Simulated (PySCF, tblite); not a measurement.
# C4H7BClF: geometry, infrared bands and NMR shifts

What infrared bands and NMR shifts should C4H7BClF (`CC/C=C/B(F)Cl`) show?

The runs use tblite 0.8.0 and PySCF 2.14.0, with density-fitted response routines of our own; the level of theory stands in each step. All values are computed, except where a source is named. Atoms count from 0, in the outputs and in this text.

**1. The starting structure**

14 atoms, charge 0, multiplicity 1; geometry from: force field or distance geometry start.

Bonds of the start (Å): C0–C1 1.51, C1–C2 1.50, C2–C3 1.33, C3–B4 1.57, B4–F5 1.46, B4–Cl6 1.86, C0–H7 1.13, C0–H8 1.13, C0–H9 1.09, C1–H10 1.11, C1–H11 1.09, C2–H12 1.10, C3–H13 1.09.

**2. Geometry optimisation with GFN2-xTB**

Job settings and geometry (Å):

```
{"job": {"kind": "relax", "xc": "GFN2-xTB", "basis": "xTB"}, "charge": 0, "multiplicity": 1}
C     -1.955400     0.244000     0.555700
C     -1.063300     0.070800    -0.648200
C      0.350200     0.284800    -0.180100
C      1.187000    -0.730100    -0.346700
B      2.668500    -0.532200     0.140700
F      3.527700     0.129200    -0.833500
Cl     2.839500     0.081900     1.883300
H     -3.024100     0.225700     0.202800
H     -1.806300     1.305700     0.906700
H     -1.744100    -0.501800     1.322500
H     -1.177700    -0.936400    -1.111700
H     -1.351700     0.797200    -1.408300
H      0.663500     1.242500     0.266700
H      0.885600    -1.681800    -0.772000
```

Run with:

```sh
OMP_NUM_THREADS=1 python probes_run.py task.json out
```

One launch serves the whole session: the jobs run in the order shown.

Output:

```text
step      E/eV     max force
  0    -616.58005    3.486
  1    -617.00708    2.335
  2    -617.19583    3.757
  3    -617.35101    0.765
  4    -617.39979    0.497
  5    -617.43399    0.558
  6    -617.45562    0.562
  7    -617.48429    0.457
  8    -617.50061    0.424
  9    -617.51840    0.455
 10    -617.53684    0.390
 11    -617.55704    0.328
 12    -617.57105    0.244
 13    -617.57863    0.256
 14    -617.58386    0.231
 15    -617.58934    0.179
 16    -617.59484    0.183
 17    -617.60007    0.239
 18    -617.60510    0.247
 19    -617.61075    0.218
 20    -617.61723    0.207
 21    -617.62458    0.263
 22    -617.63238    0.307
 23    -617.63985    0.265
 24    -617.64727    0.210
 25    -617.65580    0.206
 26    -617.66517    0.268
 27    -617.67373    0.235
 28    -617.67785    0.681
 29    -617.68395    0.278
 30    -617.69105    0.156
 31    -617.69462    0.138
 32    -617.70008    0.115
 33    -617.70366    0.131
 34    -617.70864    0.219
 35    -617.71266    0.239
 36    -617.71857    0.171
 37    -617.72304    0.179
 38    -617.72878    0.208
 39    -617.73598    0.256
 40    -617.74546    0.293
 41    -617.75574    0.326
 42    -617.74952    0.763
 43    -617.77053    0.225
 44    -617.77455    0.203
 45    -617.78523    0.203
 46    -617.79041    0.227
 47    -617.79824    0.149
 48    -617.80059    0.103
 49    -617.80202    0.089
 50    -617.80320    0.082
 51    -617.80425    0.089
 52    -617.80493    0.059
 53    -617.80542    0.052
 54    -617.80588    0.056
 55    -617.80630    0.049
 56    -617.80659    0.046
 57    -617.80682    0.049
 58    -617.80706    0.043
 59    -617.80728    0.033
 60    -617.80745    0.035
 61    -617.80756    0.039
 62    -617.80768    0.040
 63    -617.80784    0.035
 64    -617.80804    0.034
 65    -617.80824    0.031
 66    -617.80840    0.039
 67    -617.80854    0.045
 68    -617.80871    0.055
 69    -617.80899    0.067
 70    -617.80947    0.080
 71    -617.81021    0.102
 72    -617.81104    0.096
 73    -617.81168    0.056
 74    -617.81204    0.044
 75    -617.81230    0.047
 76    -617.81249    0.040
 77    -617.81261    0.027
 78    -617.81267    0.019
 79    -617.81271    0.016
 80    -617.81273    0.014
 81    -617.81277    0.015
 82    -617.81281    0.017
 83    -617.81284    0.019
 84    -617.81288    0.018
 85    -617.81293    0.019
 86    -617.81301    0.020
 87    -617.81309    0.022
 88    -617.81318    0.027
 89    -617.81328    0.033
 90    -617.81338    0.034
 91    -617.81352    0.029
 92    -617.81367    0.029
 93    -617.81382    0.032
 94    -617.81396    0.032
 95    -617.81412    0.030
 96    -617.81427    0.036
 97    -617.81438    0.033
 98    -617.81450    0.033
 99    -617.81465    0.032
100    -617.81488    0.036
101    -617.81538    0.035
102    -617.81575    0.050
103    -617.81595    0.033
104    -617.81609    0.038
105    -617.81620    0.030
106    -617.81635    0.014
107    -617.81640    0.017
108    -617.81643    0.011
109    -617.81645    0.008
```

Along the way: (not every step is listed)

```csv
step,energy from step 0 (eV),largest force (eV/Å)
0,0.0000,3.4860
1,-0.4270,2.3355
2,-0.6158,3.7571
3,-0.7710,0.7650
4,-0.8197,0.4969
5,-0.8539,0.5582
6,-0.8756,0.5622
7,-0.9042,0.4574
8,-0.9206,0.4243
17,-1.0200,0.2394
26,-1.0851,0.2677
35,-1.1326,0.2386
44,-1.1945,0.2028
53,-1.2254,0.0524
62,-1.2276,0.0396
71,-1.2302,0.1016
80,-1.2327,0.0140
89,-1.2332,0.0329
98,-1.2344,0.0332
104,-1.2360,0.0379
105,-1.2361,0.0299
106,-1.2363,0.0145
107,-1.2364,0.0168
108,-1.2364,0.0109
109,-1.2364,0.0084
```

Distances of close pairs at the start and the end, largest changes first:

```csv
bond,before (Å),after (Å),change (Å)
B4–Cl6,1.856,1.721,-0.135
B4–F5,1.458,1.328,-0.130
C0–H8,1.128,1.087,-0.041
C0–H7,1.126,1.087,-0.039
C3–B4,1.572,1.541,-0.031
C1–H10,1.115,1.091,-0.023
C0–C1,1.508,1.529,+0.021
C2–H12,1.102,1.083,-0.019
```

The final coordinates are the input of the step that follows.

**3. Infrared spectrum with GFN2-xTB**

Job settings and geometry (Å):

```
{"job": {"kind": "ir", "xc": "GFN2-xTB", "basis": "xTB"}, "charge": 0, "multiplicity": 1}
C     -2.114477     0.173995     0.531611
C     -1.100866     0.172409    -0.613495
C      0.291808     0.303941    -0.105893
C      1.301414    -0.524655    -0.394799
B      2.742188    -0.371787     0.129963
F      3.682593    -1.240403    -0.223044
Cl     3.239853     0.898701     1.178442
H     -3.124567     0.093208     0.138003
H     -2.040403     1.092057     1.109463
H     -1.933718    -0.666521     1.197237
H     -1.201936    -0.740841    -1.202104
H     -1.309319     1.025394    -1.266910
H      0.469225     1.146510     0.551348
H      1.097527    -1.362481    -1.051988
```

Output:

```text
mode    cm-1     km/mol
  1      40.2      0.14
  2      84.5      0.26
  3     113.7      0.18
  4     127.9      0.86
  5     210.2      0.18
  6     289.7      2.71
  7     305.7      6.25
  8     393.1      5.46
  9     451.4      5.86
 10     500.9     32.84
 11     609.2     23.68
 12     760.4     10.87
 13     826.5     22.00
 14     945.9     41.90
 15    1008.4    150.85
 16    1024.4     44.84
 17    1066.6     59.79
 18    1080.7     16.38
 19    1128.6     44.66
 20    1202.9     97.92
 21    1229.8     48.82
 22    1260.0    154.67
 23    1300.6     33.09
 24    1328.2     32.69
 25    1409.4      1.68
 26    1463.5      2.49
 27    1496.7      3.92
 28    1501.8      2.90
 29    1653.1    202.98
 30    2944.8     19.20
 31    2992.1     18.98
 32    3040.7     27.57
 33    3041.8     25.98
 34    3043.1     10.34
 35    3046.0     21.96
 36    3056.2     81.97
```

The strongest bands and the atoms that carry them (share of the mass-weighted mode):

```csv
cm⁻¹,km/mol,atoms
1008,150.8,"B4 37 %, C3 14 %"
1024,44.8,"H13 44 %, H12 38 %"
1067,59.8,"H11 24 %, B4 13 %, C1 11 %"
1203,97.9,"B4 23 %, H13 19 %, C1 11 %"
1230,48.8,"H11 27 %, H10 21 %, B4 13 %"
1260,154.7,"H12 29 %, B4 20 %, H11 19 %"
1653,203.0,"C2 51 %, C3 43 %"
3056,82.0,"H12 67 %, H13 22 %"
```

**4. Shielding tensors: PBE0/pcSseg-1**

Same as in step 3 but for these lines:

```diff
@@ -1,2 +1,2 @@
-{"job": {"kind": "ir", "xc": "GFN2-xTB", "basis": "xTB"}, "charge": 0, "multiplicity": 1}
+{"job": {"kind": "nmr", "xc": "PBE0", "basis": "pcSseg-1"}, "charge": 0, "multiplicity": 1}
 C     -2.114477     0.173995     0.531611
```

With the program's defaults for keys left out, this is: GIAO PBE0/pcSseg-1 NMR shielding, non-relativistic, gas phase.

Output:

```text
coarse grid: 12480 points
cycle   1  E = -741.0015635104  dE =  7.407e-01  |g| = 5.426e-01  |ddm| = 3.223e+00
cycle   2  E = -740.9747102958  dE =  2.685e-02  |g| = 7.165e-01  |ddm| = 8.062e-01
cycle   3  E = -741.0611674692  dE = -8.646e-02  |g| = 8.337e-02  |ddm| = 4.389e-01
cycle   4  E = -741.0624383608  dE = -1.271e-03  |g| = 2.430e-02  |ddm| = 7.740e-02
cycle   5  E = -741.0625517534  dE = -1.134e-04  |g| = 4.681e-03  |ddm| = 2.006e-02
cycle   6  E = -741.0625570021  dE = -5.249e-06  |g| = 1.154e-03  |ddm| = 5.802e-03
final grid: 117000 points
cycle   7  E = -741.1068318061  dE = -4.865e-05  |g| = 7.694e-03  |ddm| = 2.598e-02
cycle   8  E = -741.1068295349  dE =  2.271e-06  |g| = 8.108e-03  |ddm| = 1.247e-02
cycle   9  E = -741.1068465674  dE = -1.703e-05  |g| = 6.919e-04  |ddm| = 6.702e-03
cycle  10  E = -741.1068466431  dE = -7.568e-08  |g| = 3.748e-04  |ddm| = 9.262e-04
cycle  11  E = -741.1068466786  dE = -3.555e-08  |g| = 7.071e-05  |ddm| = 3.264e-04
cycle  12  E = -741.1068466798  dE = -1.110e-09  |g| = 1.312e-05  |ddm| = 7.066e-05
cycle  13  E = -741.1068466798  dE = -3.138e-11  |g| = 2.860e-06  |ddm| = 1.499e-05
converged SCF energy = -741.1068466798

GIAO shielding tensors (ppm)
atom      isotropic    diamagn.    paramagn.     s11        s22        s33       span
  0 C      171.400     247.182     -75.782    162.169    166.198    185.833     23.664
  1 C      150.735     247.833     -97.098    138.428    145.400    168.375     29.947
  2 C        6.915     258.581    -251.667   -127.130     -0.929    148.803    275.934
  3 C       57.706     256.584    -198.879    -40.854     60.565    153.406    194.259
  4 B       61.552     193.083    -131.531     35.957     71.178     77.522     41.565
  5 F      207.548     462.908    -255.359     53.712    174.362    394.572    340.860
  6 Cl     820.665    1148.272    -327.607    561.235    947.351    953.410    392.175
  7 H       30.388      28.216       2.172     26.057     27.612     37.495     11.438
  8 H       30.508      29.893       0.615     26.535     28.821     36.169      9.634
  9 H       30.768      30.154       0.614     26.968     29.133     36.203      9.235
 10 H       29.395      31.852      -2.457     25.261     29.322     33.603      8.342
 11 H       29.206      30.230      -1.024     25.396     27.910     34.313      8.917
 12 H       24.317      34.055      -9.738     19.124     23.145     30.682     11.558
 13 H       25.674      32.729      -7.055     23.346     24.410     29.266      5.920
```

It took 34 s on 1 thread of Arm Neoverse N1, shared host; peak memory 0.73 GiB.

Shifts follow as δ = σ(reference) − σ, with reference shieldings (ppm) from runs at the same level and on the same kind of geometry: ¹H TMS 31.72, ¹³C TMS 186.9, ¹⁹F CFCl3 170.9, ¹¹B BF3·OEt2 100.1, ³⁵Cl HCl 950. The references are single molecules in the gas phase, so shifts against H2O, NH3, PH3, H3PO4 or CFCl3 are not on the usual liquid scales and can be off by tens of ppm. Atoms listed in one row are averaged.

```csv
atoms,environment,σ (ppm),δ (ppm),δ scaled to CDCl3
C2,alkene CH,6.9,180.0,173.8
C3,alkene CH,57.7,129.2,124.2
C1,allylic sp3 CH2,150.7,36.2,33.4
C0,methyl carbon,171.4,15.5,13.2
H12,hydrogen on an alkene CH,24.32,7.40,7.08
H13,hydrogen on an alkene CH,25.67,6.04,5.80
"H10, H11",hydrogen on an allylic sp3 CH2,29.30,2.42,2.38
"H7, H8, H9",hydrogen on a methyl carbon,30.55,1.16,1.20
B4,"boron bonded to C, Cl, F",61.6,38.5,–
F5,fluorine bonded to B,207.5,-36.6,–
Cl6,chlorine bonded to B,821,129,–
```

The scaled column applies a straight-line fit of computed shieldings to shifts measured in CDCl3, with any fitted terms for Cl, Br or S neighbours, and one for carbons that bear F (root-mean-square error 0.16 ppm for H, 1.9 ppm for C).

Charges from the same density, by scheme (e):

```csv
atoms,Mulliken,IAO,Hirshfeld,ESP fit
C0,-0.29,-0.42,-0.11,-0.26
C1,-0.21,-0.26,-0.06,0.22
C2,-0.16,-0.05,0.00,-0.18
C3,-0.33,-0.34,-0.15,-0.37
B4,0.63,0.42,0.22,0.50
F5,-0.27,-0.31,-0.14,-0.25
Cl6,-0.22,-0.08,-0.07,-0.18
```

Mayer bond orders: C0–C1 1.04, C1–C2 1.03, C2–C3 1.82, C3–B4 1.04, B4–F5 1.13, B4–Cl6 1.10.

**5. What came out**

```
                                                              quantity                         value
                             strongest single infrared mode (GFN2-xTB)         1653 cm⁻¹, 203 km/mol
                                          zero-point energy (GFN2-xTB)                 65.7 kcal/mol
                                ¹³C shifts against TMS (PBE0/pcSseg-1)  180.0, 129.2, 36.2, 15.5 ppm
¹H shifts against TMS (PBE0/pcSseg-1, means over atoms taken as alike)    7.40, 6.04, 2.42, 1.16 ppm
                           ¹¹B shifts against BF3·OEt2 (PBE0/pcSseg-1)                      38.5 ppm
                              ¹⁹F shifts against CFCl3 (PBE0/pcSseg-1)                     -36.6 ppm
                               ³⁵Cl shifts against HCl (PBE0/pcSseg-1)                       129 ppm
```

**Reading.** Over 109 steps the energy fell by 1.236 eV; of the close pairs, B4–Cl6 changed most, 1.856 to 1.721 Å. All 36 modes are real, so the xTB geometry is a minimum. The strongest single mode, at 1653 cm⁻¹, moves mainly C2 and C3. Unscaled tight-binding wavenumbers are off by several per cent, some by more. Its intensities can rank the bands wrongly. At PBE0/pcSseg-1: The widest tensor belongs to Cl6: span 392 ppm, with a paramagnetic part of -328 ppm.
